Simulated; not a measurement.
# CaI2 (P-3m1): how far a G0W0 gap depends on its settings, part 3 of 3

unnamed code, plane waves. Earlier steps stand in the parts before.

## (5) Starting from HSE06

The input, input.yaml:

```yaml
crystal:
  lattice:
    - [4.4679960503, 0.0, 0.0]
    - [-2.2339980252, 3.8693980836, 0.0]
    - [0.0, 0.0, 6.9731824926]
  atoms:
    - { symbol: Ca, position: [0.0, 0.0, 0.0] }
    - { symbol: I, position: [0.3333333333, 0.6666666667, 0.2540945235] }
    - { symbol: I, position: [0.6666666667, 0.3333333333, 0.7459054765] }
kpoints:
  mp_grid: { grid: [6, 6, 2] }
hamiltonian:
  xc: hse06
scf:
  occupations: { method: fixed }
gw:
  n_empty_bands: 453
  ecut_chi: 140
  qp_bands: [v2, c2]
  qp_kpoints: band_edges
  screening: { model: contour_deformation }
```

The run is started by

```
$ dft run input.yaml --threads 2 --pin off --max-ram 3686MiB --backend cpu --events-out ev --progress --plain --runs-dir out
```

The log of the run:

```text
Warning: RAYON_NUM_THREADS=2 ignored (pool sized by the plan → 2); use --threads N
Engine: dft, aarch64-unknown-linux-gnu
Pseudopotentials: kind: paw
Pseudopotential: Ca, paw, valence charge 10, recommended cutoff 420 eV (normal), Ca.paw
Pseudopotential: I, paw, valence charge 17, recommended cutoff 420 eV (normal), I.paw
Functional definition: HSE06
  parameter a = 0.25
  parameter omega = 0.11/bohr
  exchange = pbe_x - a*pbe_x_sr(omega) + a*exact_x_sr(omega)
  correlation = pbe_c
davidson cushion auto → on  (no smearing: the cushion is to keep the highest requested band from converging to the state above it; pin scf.eigensolver.cushion to override)
Crystal: 3 atoms, lattice volume = 120.556 Å³
Basis set: ecut = 420 eV, 2357 PW (Γ)
Bands: 27, of which v1, the nominal top of the filled ones, is band 22 counted from 1 (21 counted from 0)
Symmetry: 12 space group operations
Space group: P-3m1 (ITA 164), of the structure as read, at distance tolerance 4.9e-5 Å
k-points: 14 of 72
Non-local potential: Ca, projectors of the file, l = 0: 3, l = 1: 2, l = 2: 2
Non-local potential: I, projectors of the file, l = 0: 2, l = 1: 2, l = 2: 2, l = 3: 2
PAW form: soft (Blöchl's): semilocal exchange-correlation on the pseudo side does not see the compensation charge
PAW frozen core: Ca, regenerated for the run's functional, and the local potential with it (the file was generated under x = pbe(κ = 0.804, μ = 0.2195149727645171), c = pbe(β = 0.06672455060314922))
PAW frozen core: I, regenerated for the run's functional, and the local potential with it (the file was generated under x = pbe(κ = 0.804, μ = 0.2195149727645171), c = pbe(β = 0.06672455060314922))
PAW one-centre angular grid: Ca, 110 points (default); XC on 64 Gauss nodes
PAW one-centre angular grid: I, 590 points (default); XC on 96 Gauss nodes
Initial density: superposition of atomic densities (neutral atoms: chi_scale 0, normalization atom), corrected by the library's trained network
Initial wavefunctions: pseudopotential atomic-orbital guess
Functional: x = pbe(κ = 0.804, μ = 0.2195149727645171), c = pbe(β = 0.06672455060314922), warm-up for x = pbe(κ = 0.804, μ = 0.2195149727645171) + 0.25 (exact − pbe) at short range (hse, ω = 0.20786987370883472 Å⁻¹), c = pbe(β = 0.06672455060314922); HSE06 as pw.x's `hse` composes it (authors' and Libxc's form: `xc: wpbeh`)
SCF iter   1: F=—  HF=-16847.583303 eV  |F-HF|=—  |Δ(HF+E_count)|=         —  Δρ=5.46e-4  dr2=3.32e-4  ethr=1.77e-3  ⟨swp⟩=2.0  Hψ=2735  notcnv=0
preconditioner: auto → none  [insulator: Δε(μ)=3.469 eV  Ē_g=8.803 eV  n_scr=22 (ndim 8)  ℏωp=13.5 eV  f_vac=0.110]
iter 2 solved again at ethr=6.06e-8 eV; its pass at ethr=7.55e-7 eV (dr2=2.67e-5 eV) is discarded
SCF iter   2: F=-16847.583656 eV  HF=-16847.583557 eV  |F-HF|=9.92e-5  |Δ(HF+E_count)|=   2.54e-4  Δρ=2.23e-4  dr2=2.65e-5  ethr=6.06e-8  ⟨swp⟩=2.2  Hψ=2202  notcnv=0
SCF 1 stopped early in 2 iterations: F = -16847.583656 eV  dr2 = 2.65e-5
Initial density: handed on by an earlier stage of this run
Initial wavefunctions: those handed on with the density
Functional: x = pbe(κ = 0.804, μ = 0.2195149727645171) + 0.25 (exact − pbe) at short range (hse, ω = 0.20786987370883472 Å⁻¹), c = pbe(β = 0.06672455060314922); HSE06 as pw.x's `hse` composes it (authors' and Libxc's form: `xc: wpbeh`)
Exchange kernel: α = 0.2500, screened, ω = 0.2079 Å⁻¹, Wigner–Seitz truncation, v(0) = 1036.4899 eV·Å³, q-mesh 6×6×2, nearest image of the exchange supercell L = 13.95 Å, pair-density grid 18×18×30, without the augmentation charges, whose exchange is taken in its separable form by FFT convolution over the k-point mesh (sized by the pseudopotential files, 27×27×48 at the most), smooth part of the exact exchange by density-matrix convolution
Frozen-core exchange: fock
SCF iter   1: F=—  HF=-16858.061716 eV  |F-HF|=—  |Δ(HF+E_count)|=         —  Δρ=2.58e-3  dr2=2.67e-2  ethr=6.02e-7  ⟨swp⟩=10.4  Hψ=2106  notcnv=0
preconditioner: auto → none  [insulator: Δε(μ)=4.664 eV  Ē_g=10.607 eV  n_scr=22 (ndim 8)  ℏωp=13.5 eV  f_vac=0.107]
SCF iter   2: F=—  HF=-16858.053479 eV  |F-HF|=—  |Δ(HF+E_count)|=   8.24e-3  Δρ=1.31e-3  dr2=5.37e-3  ethr=6.02e-7  ⟨swp⟩=7.2  Hψ=1799  notcnv=0
SCF iter   3: F=—  HF=-16858.059075 eV  |F-HF|=—  |Δ(HF+E_count)|=   5.60e-3  Δρ=7.36e-4  dr2=7.35e-4  ethr=6.02e-7  ⟨swp⟩=6.3  Hψ=1637  notcnv=0  defer=10
SCF iter   4: F=—  HF=-16858.058940 eV  |F-HF|=—  |Δ(HF+E_count)|=   1.35e-4  Δρ=3.65e-4  dr2=1.64e-4  ethr=6.02e-7  ⟨swp⟩=4.6  Hψ=1055  notcnv=0
SCF iter   5: F=—  HF=-16858.058939 eV  |F-HF|=—  |Δ(HF+E_count)|=   1.08e-6  Δρ=6.73e-5  dr2=4.12e-5  ethr=2.67e-7  ⟨swp⟩=3.9  Hψ=949  notcnv=0  defer=10
SCF iter   6: F=—  HF=-16858.059218 eV  |F-HF|=—  |Δ(HF+E_count)|=   2.80e-4  Δρ=9.76e-5  dr2=6.23e-5  ethr=2.01e-8  ⟨swp⟩=5.9  Hψ=1491  notcnv=0  defer=5
SCF iter   7: F=-16858.059201 eV  HF=-16858.059201 eV  |F-HF|=1.75e-8  |Δ(HF+E_count)|=   1.79e-5  Δρ=1.01e-5  dr2=9.43e-7  ethr=2.01e-8  ⟨swp⟩=4.9  Hψ=1331  notcnv=0
SCF 2 stopped early in 7 iterations: F = -16858.059201 eV  dr2 = 9.43e-7
hybrid outer 1: dexx = +7.666e-3 eV, tail = 1.80e-5 eV
Exchange kernel: α = 0.2500, screened, ω = 0.2079 Å⁻¹, Wigner–Seitz truncation, v(0) = 1036.4899 eV·Å³, q-mesh 6×6×2, nearest image of the exchange supercell L = 13.95 Å, pair-density grid 18×18×30, without the augmentation charges, whose exchange is taken in its separable form by FFT convolution over the k-point mesh (sized by the pseudopotential files, 27×27×48 at the most), smooth part of the exact exchange by density-matrix convolution
Frozen-core exchange: fock
SCF iter   1: F=—  HF=-16858.059103 eV  |F-HF|=—  |Δ(HF+E_count)|=         —  Δρ=3.20e-5  dr2=2.16e-6  ethr=2.04e-7  ⟨swp⟩=5.5  Hψ=1097  notcnv=0
preconditioner: auto → none  [insulator: Δε(μ)=4.555 eV  Ē_g=10.438 eV  n_scr=22 (ndim 8)  ℏωp=13.5 eV  f_vac=0.112]
iter 2 solved again at ethr=8.81e-11 eV; its pass at ethr=4.58e-9 eV (dr2=3.87e-8 eV) is discarded
SCF iter   2: F=-16858.059102 eV  HF=-16858.059102 eV  |F-HF|=1.09e-8  |Δ(HF+E_count)|=   6.92e-7  Δρ=1.06e-5  dr2=7.33e-8  ethr=8.81e-11  ⟨swp⟩=3.6  Hψ=2136  notcnv=0
SCF 3 converged in 2 iterations: F = -16858.059102 eV  dr2 = 7.33e-8
hybrid outer 2: dexx = +3.047e-7 eV, tail = 1.77e-7 eV, Δε = 2.82e-3 eV (about 3.43e-4 eV left of the loop's levels)
NSCF: frozen V_eff on 14 k-points
```

Wall time 7 min (2 threads of Arm Neoverse V2, shared host).

Time ran out before the end; no value is taken from it.

## (6) Results

This closing draws on all 3 parts.

| start | potentials | frequencies | empty bands | cutoff (eV) | mesh | Kohn-Sham gap (eV) | G0W0 gap (eV) |
| --- | --- | --- | --- | --- | --- | --- | --- |
| PBE | PAW | full | 195 | 80 | 6×6×2 | 3.47 | 5.66 |
| PBE | PAW | full | 453 | 140 | 6×6×2 | 3.47 | 5.82 |

Gaps are those on each run's own mesh. Runs that failed or were set aside have no row.

With bands and cutoff raised together, from 195 bands at 80 eV to 453 at 140 eV, the gap moves by +0.15 eV; the steps shown don't fix a limit. Spin-orbit coupling is left out.
